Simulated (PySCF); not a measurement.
# C5H5CeCl2 (Ce(Cp)(Cl)2+): the cost of one run

Method: PBE0, Ce def2-SVP with ECP28, C def2-SVP, H def2-SVP, Cl def2-SVP; scalar-relativistic core potentials, no spin–orbit coupling; program: PySCF 2.14.0.

1 further run of the same task is left out (for a known fault of the program). Runs told in other sessions of the task aren't counted.

## 1. Starting geometry

13 atoms, charge 1, spin multiplicity 1.

Bond lengths: Ce1–C2 2.527 Å, Ce1–C3 2.527 Å, Ce1–C4 2.527 Å, Ce1–C5 2.527 Å, Ce1–C6 2.527 Å, Ce1–Cl12 2.574 Å, Ce1–Cl13 2.574 Å, C2–C3 1.422 Å, C2–C6 1.422 Å, C2–H7 1.091 Å, C3–C4 1.422 Å, C3–H8 1.091 Å, C4–C5 1.422 Å, C4–H9 1.091 Å, C5–C6 1.422 Å, C5–H10 1.091 Å, C6–H11 1.091 Å. Angles: C2–Ce1–C3 32.7°, C2–Ce1–C4 54.2°, C2–Ce1–C5 54.2°, C2–Ce1–C6 32.7°, C2–Ce1–Cl12 103.9°, C2–Ce1–Cl13 158.4°, C3–Ce1–C4 32.7°, C3–Ce1–C5 54.2°, C3–Ce1–C6 54.2°, C3–Ce1–Cl12 124.5°, C3–Ce1–Cl13 127.1°, C4–Ce1–C5 32.7°, C4–Ce1–C6 54.2°, C4–Ce1–Cl12 156.7°, C4–Ce1–Cl13 104.6°, C5–Ce1–C6 32.7°, C5–Ce1–Cl12 144.1°, C5–Ce1–Cl13 111.1° and more.

Coordinates:

```xyz
13
C5H5CeCl2
Ce    0.0000    0.0000    0.0000
C     1.1688    0.3132    2.2190
C     0.0633    1.2083    2.2190
C    -1.1296    0.4336    2.2190
C    -0.7615   -0.9403    2.2190
C     0.6590   -1.0148    2.2190
H     2.2216    0.5953    2.2690
H     0.1204    2.2968    2.2690
H    -2.1472    0.8242    2.2690
H    -1.4474   -1.7874    2.2690
H     1.2527   -1.9289    2.2690
Cl    1.9193    0.0000   -1.7148
Cl   -1.9193    0.0000   -1.7148
```

Formal oxidation states: Ce +4. Ligands: Cp is cyclopentadienyl.

## 2. SCF at the start, singlet

run.py (the lines that set the calculation)

```python
mol = gto.M(atom='''
Ce     0.00000     0.00000     0.00000
C      1.16880     0.31320     2.21900
C      0.06330     1.20830     2.21900
C     -1.12960     0.43360     2.21900
C     -0.76150    -0.94030     2.21900
C      0.65900    -1.01480     2.21900
H      2.22160     0.59530     2.26900
H      0.12040     2.29680     2.26900
H     -2.14720     0.82420     2.26900
H     -1.44740    -1.78740     2.26900
H      1.25270    -1.92890     2.26900
Cl     1.91930     0.00000    -1.71480
Cl    -1.91930     0.00000    -1.71480''',
    basis={'Ce': 'def2-SVP', 'C': 'def2-SVP', 'H': 'def2-SVP', 'Cl': 'def2-SVP'},
    ecp={'Ce': 'def2-SVP'},
    charge=1, spin=0)
mf = dft.RKS(mol, xc='PBE0')
mf.grids.atom_grid = (50, 194)  # f atoms: unpruned, at least (60, 302)
mf = mf.density_fit()  # fitting sets: Ce def2-universal-JKFIT, C def2-universal-JKFIT, H def2-universal-JKFIT, Cl def2-universal-JKFIT
mf.conv_tol = 1e-08; mf.max_cycle = 55
mf.kernel(dm0)  # dm0: free metal ions and neutral atoms
```

Run with:

```sh
OMP_NUM_THREADS=4 python run.py
```

**Question.** How long does this run take on 4 threads of Intel Xeon at 2.50GHz (Skylake/Cascade Lake), shared host, and how much memory does it need?

About 25 s, with a peak of 1.2 GiB.
